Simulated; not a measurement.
# TaBiO4: the cost of one run

Program: an electronic-structure code. Level of theory: DFT PBE, scalar-relativistic, plane waves, PAW. These are calculated values, not measurements.

1 further run of the same task is left out (set aside as unsound or not needed).

### 1 Starting point

The structure is tetragonal, space group I4_1/amd (No. 141). The conventional cell has a = 7.323 Å, b = 7.323 Å, c = 6.631 Å, α = 90.00°, β = 90.00°, γ = 90.00°. Ta (site symmetry -4m2) is surrounded by 8 O at 2.36 to 2.52 Å. Around Bi (site symmetry -4m2) lie 4 O at 1.80 Å. Around O (site symmetry m) lie 1 Bi at 1.80 Å and 2 Ta at 2.36 to 2.52 Å.

As a file:

```xyz
12
Lattice="-3.6615 3.6615 3.3157 3.6615 -3.6615 3.3157 3.6615 3.6615 -3.3157" Properties=species:S:1:pos:R:3 pbc="T T T"
Ta    0.0000    3.6615    1.6579
Ta    0.0000    0.0000    0.0000
Bi    3.6615    0.0000    1.6579
Bi    0.0000    0.0000    3.3157
O     3.6615    2.3119   -1.1864
O     5.0111    0.0000    0.4715
O     0.0000    1.3496    2.1294
O     2.3119    0.0000    0.4715
O     3.6615    1.3496    2.8442
O     1.3496    0.0000    4.5021
O     3.6615   -1.3496    2.8442
O     2.3119    3.6615    1.1864
```

(A quick probe on a coarse mesh, which set the mesh and smearing, is not shown.)

### 3 Rough relaxation on the coarse mesh

input.yaml

```yaml
crystal:
  lattice:
    - [-3.6614763085, 3.6614763085, 3.3157237576]
    - [3.6614763085, -3.6614763085, 3.3157237576]
    - [3.6614763085, 3.6614763085, -3.3157237576]
  atoms:
    - { symbol: Ta, position: [0.75, 0.25, 0.5], spin: 0.93 }
    - { symbol: Ta, position: [0.0, 0.0, 0.0], spin: 0.93 }
    - { symbol: Bi, position: [0.25, 0.75, 0.5] }
    - { symbol: Bi, position: [0.5, 0.5, 0.0] }
    - { symbol: O, position: [0.1368, 0.3211, 0.8157] }
    - { symbol: O, position: [0.0711, 0.7554, 0.6843] }
    - { symbol: O, position: [0.5054, 0.3211, 0.1843] }
    - { symbol: O, position: [0.0711, 0.3868, 0.3157] }
    - { symbol: O, position: [0.6132, 0.9289, 0.6843] }
    - { symbol: O, position: [0.6789, 0.8632, 0.1843] }
    - { symbol: O, position: [0.2446, 0.9289, 0.3157] }
    - { symbol: O, position: [0.6789, 0.4946, 0.8157] }
basis:
  ecutwfc: 420
kpoints:
  mp_grid: { grid: [4, 4, 4] }
hamiltonian:
  xc: pbe
scf:
  occupations: { method: gaussian, width: 0.1 }
  lower_state_search: "off"
output:
  forces: true
  stress: true
  eigenvalues: true
  populations: true
magnetization:
  spin_polarized: true
relax:
  adjacent_minimum: "off"
  f_tol: 0.04
  max_steps: 70
  cell: { stress_tol: 0.4 }
```

Started as:

```
dft run input.yaml --threads 1 --pin off --max-ram 2560MiB --backend cpu --events-out ev --progress --plain --runs-dir out
```

What time and memory should one allow on 1 thread of Arm Neoverse V1, shared host?

About 12 min, with a peak of 0.62 GiB.
